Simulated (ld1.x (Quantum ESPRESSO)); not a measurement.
# A TM potential for tellurium, from input to tests, part 2 of 2

Task: generate the file, and judge it by its errors in other configurations, its logarithmic derivatives, its ghosts and its cutoff.

ld1.x (Quantum ESPRESSO) 7.5; LDA (PW92), scalar-relativistic. The steps go on from the part before.

### Step 3. Configuration tests

Contents of Te.test.in:

```
 &input
   title='Te', zed=52., rel=1, dft='PW', iswitch=2,
   config='[Kr] 4d10 5s2 5p4'
 /
 &test
   file_pseudo='Te.UPF', nconf=10,
   configts(1)='4d10 5s2 5p4',
   configts(2)='4d10 5s2 5p3',
   configts(3)='4d10 5s2 5p2',
   configts(4)='4d10 5s2 5p1',
   configts(5)='4d10 5s2 5p0',
   configts(6)='4d10 5s1 5p4',
   configts(7)='4d10 5s0 5p6',
   configts(8)='4d10 5s1 5p5',
   configts(9)='4d10 5s2 5p4', lsdts(9)=1,
   configts(10)='4d10 5s2 5p3', lsdts(10)=1
 /
```

The run is started by

```bash
$ ld1.x < Te.test.in > Te.test.out
```

Te.test.out, the pseudopotential blocks, each with the warnings that came before it:

```text
     ---------------------- Testing the pseudopotential ----------------------

     Te
     scalar relativistic calculation

     atomic number is 52.00   valence charge is 16.00
     dft =PW   lsd =0 sic =0 latt =0  beta=0.20 tr2=1.0E-14
     mesh =1245 r(mesh) =  99.36066 xmin = -7.00 dx = 0.01250

     n l     nl             e AE (Ry)        e PS (Ry)    De AE-PS (Ry)
     3 2     4D   1(10.00)       -3.06494       -3.06495        0.00001
     1 0     5S   1( 2.00)       -1.12876       -1.12876       -0.00000
     2 1     5P   1( 4.00)       -0.44916       -0.44916        0.00000

     eps = 6.9E-15  iter = 27

     Etot =  -13577.696645 Ry,   -6788.848323 Ha, -184733.973871 eV
     Etotps =  -188.410192 Ry,     -94.205096 Ha,   -2563.451260 eV

     Ekin =     126.934377 Ry,      63.467188 Ha,    1727.030176 eV
     Encl =    -461.043632 Ry,    -230.521816 Ha,   -6272.818172 eV
     Ehrt =     159.801045 Ry,      79.900522 Ha,    2174.203975 eV
     Ecxc =     -19.497277 Ry,      -9.748638 Ha,    -265.273962 eV
     Epseu=       5.395295 Ry,       2.697647 Ha,      73.406723 eV

     ---------------------- End of pseudopotential test ----------------------

     ---------------------- Testing the pseudopotential ----------------------

     Te
     scalar relativistic calculation

     atomic number is 52.00   valence charge is 16.00
     dft =PW   lsd =0 sic =0 latt =0  beta=0.20 tr2=1.0E-14
     mesh =1245 r(mesh) =  99.36066 xmin = -7.00 dx = 0.01250

     n l     nl             e AE (Ry)        e PS (Ry)    De AE-PS (Ry)
     3 2     4D   1(10.00)       -3.73006       -3.72594       -0.00412
     1 0     5S   1( 2.00)       -1.74434       -1.74381       -0.00053
     2 1     5P   1( 3.00)       -1.02096       -1.02072       -0.00024

     eps = 5.7E-15  iter = 17

     Etot =  -13576.968285 Ry,   -6788.484143 Ha, -184724.064028 eV
     Etotps =  -187.681734 Ry,     -93.840867 Ha,   -2553.540075 eV
     dEtot_ae =       0.728360 Ry
     dEtot_ps =       0.728459 Ry,   Delta E=      -0.000099 Ry

     Ekin =     126.686759 Ry,      63.343380 Ha,    1723.661168 eV
     Encl =    -450.511084 Ry,    -225.255542 Ha,   -6129.515557 eV
     Ehrt =     149.806044 Ry,      74.903022 Ha,    2038.215066 eV
     Ecxc =     -18.968150 Ry,      -9.484075 Ha,    -258.074830 eV
     Epseu=       5.304697 Ry,       2.652348 Ha,      72.174079 eV

     ---------------------- End of pseudopotential test ----------------------

     ---------------------- Testing the pseudopotential ----------------------

     Te
     scalar relativistic calculation

     atomic number is 52.00   valence charge is 16.00
     dft =PW   lsd =0 sic =0 latt =0  beta=0.20 tr2=1.0E-14
     mesh =1245 r(mesh) =  99.36066 xmin = -7.00 dx = 0.01250

     n l     nl             e AE (Ry)        e PS (Ry)    De AE-PS (Ry)
     3 2     4D   1(10.00)       -4.48991       -4.47863       -0.01128  !
     1 0     5S   1( 2.00)       -2.43060       -2.42901       -0.00159
     2 1     5P   1( 2.00)       -1.66013       -1.65925       -0.00088

     eps = 5.5E-15  iter = 15

     Etot =  -13575.632948 Ry,   -6787.816474 Ha, -184705.895845 eV
     Etotps =  -186.346559 Ry,     -93.173279 Ha,   -2535.374090 eV
     dEtot_ae =       2.063697 Ry
     dEtot_ps =       2.063634 Ry,   Delta E=       0.000063 Ry

     Ekin =     126.328922 Ry,      63.164461 Ha,    1718.792544 eV
     Encl =    -438.527004 Ry,    -219.263502 Ha,   -5966.463849 eV
     Ehrt =     139.133828 Ry,      69.566914 Ha,    1893.012168 eV
     Ecxc =     -18.367183 Ry,      -9.183592 Ha,    -249.898259 eV
     Epseu=       5.084879 Ry,       2.542440 Ha,      69.183306 eV

     ---------------------- End of pseudopotential test ----------------------

     ---------------------- Testing the pseudopotential ----------------------

     Te
     scalar relativistic calculation

     atomic number is 52.00   valence charge is 16.00
     dft =PW   lsd =0 sic =0 latt =0  beta=0.20 tr2=1.0E-14
     mesh =1245 r(mesh) =  99.36066 xmin = -7.00 dx = 0.01250

     n l     nl             e AE (Ry)        e PS (Ry)    De AE-PS (Ry)
     3 2     4D   1(10.00)       -5.32643       -5.30451       -0.02191  !
     1 0     5S   1( 2.00)       -3.17060       -3.16721       -0.00338
     2 1     5P   1( 1.00)       -2.35084       -2.34869       -0.00215

     eps = 9.7E-16  iter = 15

     Etot =  -13573.631776 Ry,   -6786.815888 Ha, -184678.668514 eV
     Etotps =  -184.346294 Ry,     -92.173147 Ha,   -2508.159109 eV
     dEtot_ae =       4.064869 Ry
     dEtot_ps =       4.063898 Ry,   Delta E=       0.000971 Ry

     Ekin =     125.874470 Ry,      62.937235 Ha,    1712.609412 eV
     Encl =    -425.385619 Ry,    -212.692810 Ha,   -5787.666197 eV
     Ehrt =     128.171271 Ry,      64.085635 Ha,    1743.858974 eV
     Ecxc =     -17.723493 Ry,      -8.861747 Ha,    -241.140412 eV
     Epseu=       4.717078 Ry,       2.358539 Ha,      64.179114 eV

     ---------------------- End of pseudopotential test ----------------------

     Warning: n=2, l=1 expected 0 nodes, found 1
     ---------------------- Testing the pseudopotential ----------------------

     Te
     scalar relativistic calculation

     atomic number is 52.00   valence charge is 16.00
     dft =PW   lsd =0 sic =0 latt =0  beta=0.20 tr2=1.0E-14
     mesh =1245 r(mesh) =  99.36066 xmin = -7.00 dx = 0.01250

     n l     nl             e AE (Ry)        e PS (Ry)    De AE-PS (Ry)
     3 2     4D   1(10.00)       -6.22852       -6.19198       -0.03654  !
     1 0     5S   1( 2.00)       -3.95217       -3.94600       -0.00616  !
     2 1     5P   1( 0.00)       -3.08034       -3.08034        0.00000

     eps = 8.3E-15  iter = 16

     Etot =  -13570.919545 Ry,   -6785.459772 Ha, -184641.766720 eV
     Etotps =  -181.636491 Ry,     -90.818245 Ha,   -2471.290356 eV
     dEtot_ae =       6.777101 Ry
     dEtot_ps =       6.773702 Ry,   Delta E=       0.003399 Ry

     Ekin =     125.331757 Ry,      62.665879 Ha,    1705.225428 eV
     Encl =    -411.273507 Ry,    -205.636754 Ha,   -5595.661131 eV
     Ehrt =     117.175471 Ry,      58.587735 Ha,    1594.253494 eV
     Ecxc =     -17.061864 Ry,      -8.530932 Ha,    -232.138491 eV
     Epseu=       4.191653 Ry,       2.095826 Ha,      57.030344 eV

     ---------------------- End of pseudopotential test ----------------------

     ---------------------- Testing the pseudopotential ----------------------

     Te
     scalar relativistic calculation

     atomic number is 52.00   valence charge is 16.00
     dft =PW   lsd =0 sic =0 latt =0  beta=0.20 tr2=1.0E-14
     mesh =1245 r(mesh) =  99.36066 xmin = -7.00 dx = 0.01250

     n l     nl             e AE (Ry)        e PS (Ry)    De AE-PS (Ry)
     3 2     4D   1(10.00)       -3.82948       -3.83247        0.00299
     1 0     5S   1( 1.00)       -1.80225       -1.80196       -0.00029
     2 1     5P   1( 4.00)       -1.06548       -1.06494       -0.00054

     eps = 4.5E-15  iter = 17

     Etot =  -13576.238194 Ry,   -6788.119097 Ha, -184714.130630 eV
     Etotps =  -186.951651 Ry,     -93.475825 Ha,   -2543.606789 eV
     dEtot_ae =       1.458451 Ry
     dEtot_ps =       1.458542 Ry,   Delta E=      -0.000091 Ry

     Ekin =     127.477969 Ry,      63.738984 Ha,    1734.426123 eV
     Encl =    -448.542737 Ry,    -224.271368 Ha,   -6102.734832 eV
     Ehrt =     148.459448 Ry,      74.229724 Ha,    2019.893692 eV
     Ecxc =     -18.844454 Ry,      -9.422227 Ha,    -256.391852 eV
     Epseu=       4.498123 Ry,       2.249061 Ha,      61.200080 eV

     ---------------------- End of pseudopotential test ----------------------

     ---------------------- Testing the pseudopotential ----------------------

     Te
     scalar relativistic calculation

     atomic number is 52.00   valence charge is 16.00
     dft =PW   lsd =0 sic =0 latt =0  beta=0.20 tr2=1.0E-14
     mesh =1245 r(mesh) =  99.36066 xmin = -7.00 dx = 0.01250

     n l     nl             e AE (Ry)        e PS (Ry)    De AE-PS (Ry)
     3 2     4D   1(10.00)       -3.25655       -3.27113        0.01458  !
     1 0     5S   1( 0.00)       -1.23695       -1.23771        0.00076
     2 1     5P   1( 6.00)       -0.52648       -0.52619       -0.00029

     eps = 8.7E-15  iter = 16

     Etot =  -13576.305954 Ry,   -6788.152977 Ha, -184715.052558 eV
     Etotps =  -187.018511 Ry,     -93.509256 Ha,   -2544.516475 eV
     dEtot_ae =       1.390691 Ry
     dEtot_ps =       1.391681 Ry,   Delta E=      -0.000990 Ry

     Ekin =     128.489073 Ry,      64.244536 Ha,    1748.182896 eV
     Encl =    -457.232624 Ry,    -228.616312 Ha,   -6220.966764 eV
     Ehrt =     157.172960 Ry,      78.586480 Ha,    2138.447064 eV
     Ecxc =     -19.271780 Ry,      -9.635890 Ha,    -262.205927 eV
     Epseu=       3.823859 Ry,       1.911930 Ha,      52.026255 eV

     ---------------------- End of pseudopotential test ----------------------

     ---------------------- Testing the pseudopotential ----------------------

     Te
     scalar relativistic calculation

     atomic number is 52.00   valence charge is 16.00
     dft =PW   lsd =0 sic =0 latt =0  beta=0.20 tr2=1.0E-14
     mesh =1245 r(mesh) =  99.36066 xmin = -7.00 dx = 0.01250

     n l     nl             e AE (Ry)        e PS (Ry)    De AE-PS (Ry)
     3 2     4D   1(10.00)       -3.16286       -3.16951        0.00665  !
     1 0     5S   1( 1.00)       -1.18452       -1.18478        0.00025
     2 1     5P   1( 5.00)       -0.48898       -0.48880       -0.00018

     eps = 9.9E-15  iter = 25

     Etot =  -13577.009015 Ry,   -6788.504507 Ha, -184724.618185 eV
     Etotps =  -187.722325 Ry,     -93.861162 Ha,   -2554.092341 eV
     dEtot_ae =       0.687630 Ry
     dEtot_ps =       0.687868 Ry,   Delta E=      -0.000238 Ry

     Ekin =     127.691014 Ry,      63.845507 Ha,    1737.324755 eV
     Encl =    -459.125952 Ry,    -229.562976 Ha,   -6246.726814 eV
     Ehrt =     158.456186 Ry,      79.228093 Ha,    2155.906236 eV
     Ecxc =     -19.381338 Ry,      -9.690669 Ha,    -263.696540 eV
     Epseu=       4.637766 Ry,       2.318883 Ha,      63.100023 eV

     ---------------------- End of pseudopotential test ----------------------

     ---------------------- Testing the pseudopotential ----------------------

     Te
     scalar relativistic calculation

     atomic number is 52.00   valence charge is 16.00
     dft =PW   lsd =1 sic =0 latt =0  beta=0.20 tr2=1.0E-14
     mesh =1245 r(mesh) =  99.36066 xmin = -7.00 dx = 0.01250

     n l     nl             e AE (Ry)        e PS (Ry)    De AE-PS (Ry)
     3 2     4D   1( 5.00)       -3.06677       -3.06711        0.00034
     1 0     5S   1( 1.00)       -1.16028       -1.16139        0.00110
     2 1     5P   1( 3.00)       -0.48059       -0.48126        0.00067
     3 2     4D   2( 5.00)       -3.05075       -3.04942       -0.00134
     1 0     5S   2( 1.00)       -1.08291       -1.08093       -0.00197
     2 1     5P   2( 1.00)       -0.40448       -0.40325       -0.00123

     eps = 4.4E-15  iter = 30

     Etot =  -13577.734432 Ry,   -6788.867216 Ha, -184734.487990 eV
     Etotps =  -188.448941 Ry,     -94.224470 Ha,   -2563.978458 eV
     dEtot_ae =      -0.037787 Ry
     dEtot_ps =      -0.038748 Ry,   Delta E=       0.000961 Ry

     Ekin =     126.954989 Ry,      63.477495 Ha,    1727.310626 eV
     Encl =    -461.155045 Ry,    -230.577522 Ha,   -6274.334018 eV
     Ehrt =     159.890596 Ry,      79.945298 Ha,    2175.422382 eV
     Ecxc =     -19.545087 Ry,      -9.772543 Ha,    -265.924452 eV
     Epseu=       5.405605 Ry,       2.702803 Ha,      73.547005 eV

     ---------------------- End of pseudopotential test ----------------------

     ---------------------- Testing the pseudopotential ----------------------

     Te
     scalar relativistic calculation

     atomic number is 52.00   valence charge is 16.00
     dft =PW   lsd =1 sic =0 latt =0  beta=0.20 tr2=1.0E-14
     mesh =1245 r(mesh) =  99.36066 xmin = -7.00 dx = 0.01250

     n l     nl             e AE (Ry)        e PS (Ry)    De AE-PS (Ry)
     3 2     4D   1( 5.00)       -3.73089       -3.72671       -0.00417
     1 0     5S   1( 1.00)       -1.79460       -1.79559        0.00100
     2 1     5P   1( 3.00)       -1.07238       -1.07320        0.00082
     3 2     4D   2( 5.00)       -3.70297       -3.69586       -0.00711  !
     1 0     5S   2( 1.00)       -1.65829       -1.65373       -0.00456
     2 1     5P   2( 0.00)       -0.93335       -0.93027       -0.00307

     eps = 8.2E-15  iter = 16

     Etot =  -13577.070532 Ry,   -6788.535266 Ha, -184725.455170 eV
     Etotps =  -187.786909 Ry,     -93.893454 Ha,   -2554.971052 eV
     dEtot_ae =       0.626113 Ry
     dEtot_ps =       0.623284 Ry,   Delta E=       0.002829 Ry

     Ekin =     126.743219 Ry,      63.371609 Ha,    1724.429337 eV
     Encl =    -450.760597 Ry,    -225.380298 Ha,   -6132.910351 eV
     Ehrt =     149.989109 Ry,      74.994555 Ha,    2040.705789 eV
     Ecxc =     -19.093162 Ry,      -9.546581 Ha,    -259.775705 eV
     Epseu=       5.334523 Ry,       2.667261 Ha,      72.579878 eV

     ---------------------- End of pseudopotential test ----------------------
```

Excitation and ionisation energies from 4d10 5s2 5p4, with the error of the potential. Spin-polarised rows fill open shells by Hund's rule and count from the unpolarised reference. A star marks tests that logged a warning.

```tsv
valence configuration	charge	ΔE all-electron (eV)	error AE − PS (meV)
4d10 5s2 5p3	+1	9.910	-1.3
4d10 5s2 5p2	+2	28.078	+0.9
4d10 5s2 5p1	+3	55.305	+13
4d10 5s2 5p0 *	+4	92.207	+46
4d10 5s1 5p4	+1	19.843	-1.2
4d10 5s0 5p6	0	18.921	-13
4d10 5s1 5p5	0	9.356	-3.2
4d10 5s2 5p4 (spin-polarised)	0	-0.514	+13
4d10 5s2 5p3 (spin-polarised)	+1	8.519	+38
```

### Step 4. Scattering by logarithmic derivatives

Taken from the files of the generation run. The phase is arctan(r·u′/u) with u = r·R, unwrapped, with energies in Ry. A pole is an energy at which the radial function vanishes at the test radius. The pseudo phase is shifted by a multiple of π to meet the all-electron one at the reference energy. Levels narrower than the energy grid can be missing from the poles. The last column is the largest difference on the grid between −1 and +1 Ry.

```tsv
channel	radius (bohr)	reference (Ry)	poles AE	poles PS	window around the reference with phases within 0.05 rad (Ry)	largest difference near zero (rad)
s	2.35	-1.13	0.55	0.50	below 2.5	0.010
p	2.35	-0.45	2.07	2.01	below 4.5	0.003
d	2.35	-3.06	-2.99, 4.72	-2.99, 4.83	the whole range	0.029
```

Phases (rad) along the scan:

```
E (Ry)    d AE    d PS    p AE    p PS
 -5.00   1.369   1.369   1.354   1.365
 -4.48   1.353   1.353   1.338   1.341
 -3.96   1.326   1.326   1.317   1.318
 -3.44   1.249   1.249   1.289   1.290
 -2.92  -1.654  -1.654   1.251   1.251
 -2.40  -1.784  -1.784   1.194   1.194
 -1.88  -1.830  -1.829   1.100   1.100
 -1.36  -1.874  -1.873   0.915   0.914
 -0.84  -1.931  -1.929   0.444   0.444
 -0.32  -2.015  -2.013  -0.540  -0.541
  0.20  -2.161  -2.155  -1.132  -1.133
  0.72  -2.467  -2.450  -1.358  -1.361
  1.24  -3.161  -3.118  -1.470  -1.474
  1.76  -3.943  -3.909  -1.540  -1.544
  2.28  -4.312  -4.294  -1.590  -1.597
  2.80  -4.482  -4.470  -1.631  -1.641
  3.32  -4.577  -4.569  -1.669  -1.685
  3.84  -4.640  -4.632  -1.709  -1.734
  4.36  -4.686  -4.678  -1.755  -1.798
  4.88  -4.723  -4.716  -1.815  -1.897
```

### Step 5. Plane-wave convergence, by spherical Bessel functions

A separate test, outside the generator: the pseudo-atom's Hamiltonian at the reference potential is diagonalised in spherical Bessel functions j_l(qr) that vanish at 20 bohr, with q² up to the cutoff.

All-electron valence levels (Ry): 5s -1.1288, 5p -0.4492, 4d -3.0649. The lowest levels of each channel (Ry) by cutoff; the last column sums, over occupied levels, occupation times the distance from the level at 400 Ry. A positive value at high cutoff is not a bound level.

```
cutoff (Ry)      s #1     s #2     p #1     p #2     d #1    f #1  Σ f·Δε (mRy)
          8   -1.1050  -0.0324  -0.4416   0.0279  -0.1263  0.1139       29464.4
         15   -3.6011  -0.9486  -0.4478   0.0278  -0.6322  0.1139       24692.9
         30  -10.6605  -1.1154  -2.6369  -0.4489  -1.9109  0.1139       11568.0
         45  -12.2266  -1.1242  -4.6213  -0.4491  -2.6926  0.1139        3733.1
         60  -12.4072  -1.1266  -5.1026  -0.4491  -2.9826  0.1139         827.7
         90  -12.4210  -1.1280  -5.2589  -0.4492  -3.0633  0.1139          17.7
        100  -12.4212  -1.1282  -5.2607  -0.4492  -3.0645  0.1139           5.5
        140  -12.4224  -1.1286  -5.2617  -0.4492  -3.0648  0.1139           2.0
        160  -12.4235  -1.1287  -5.2622  -0.4492  -3.0649  0.1139           0.9
        200  -12.4239  -1.1287  -5.2624  -0.4492  -3.0649  0.1139           0.2
        400  -12.4240  -1.1288  -5.2624  -0.4492  -3.0650  0.1139           0.0
```

The sum stays within 10 mRy from 100 Ry and within 1 mRy from 160 Ry. The sum leaves out empty levels, which can need more. Ghost test: ghost states, bound below the all-electron valence or empty levels of the same l: s at -169.0 eV, p at -71.6 eV.

### Step 6. Results

This closing draws on all 2 parts.

| quantity | value |
| --- | --- |
| cutoffs for 10 and 1 mRy, occupied levels | 100 Ry and 160 Ry |
| bound ghosts | s at -169.04 eV, p at -71.60 eV |
| largest test error (AE − PS), unpolarised tests | +46 meV, for 4d10 5s2 5p0 (this test logged a warning) |
| largest phase difference near zero energy, channels read | 0.029 rad |

**Reading.** It has a bound ghost (s, p), a state that the atom doesn't have, and that rules the file out. Close by lies the frozen 4s level (-164.0 eV). By total energies transferability is fair: the largest error is 46 meV on 92.2 eV, for 4d10 5s2 5p0. It counts as hard, with 100 Ry needed at the looser tolerance. The slowest occupied level is 4d: taken alone it needs 100 Ry to come within 1 mRy, against 80 Ry for 5s. Near zero energy the phases of the channels with partial waves agree within 0.029 rad.

Run time: the run behind this took 2.6 s of wall time on one thread (processor not recorded).
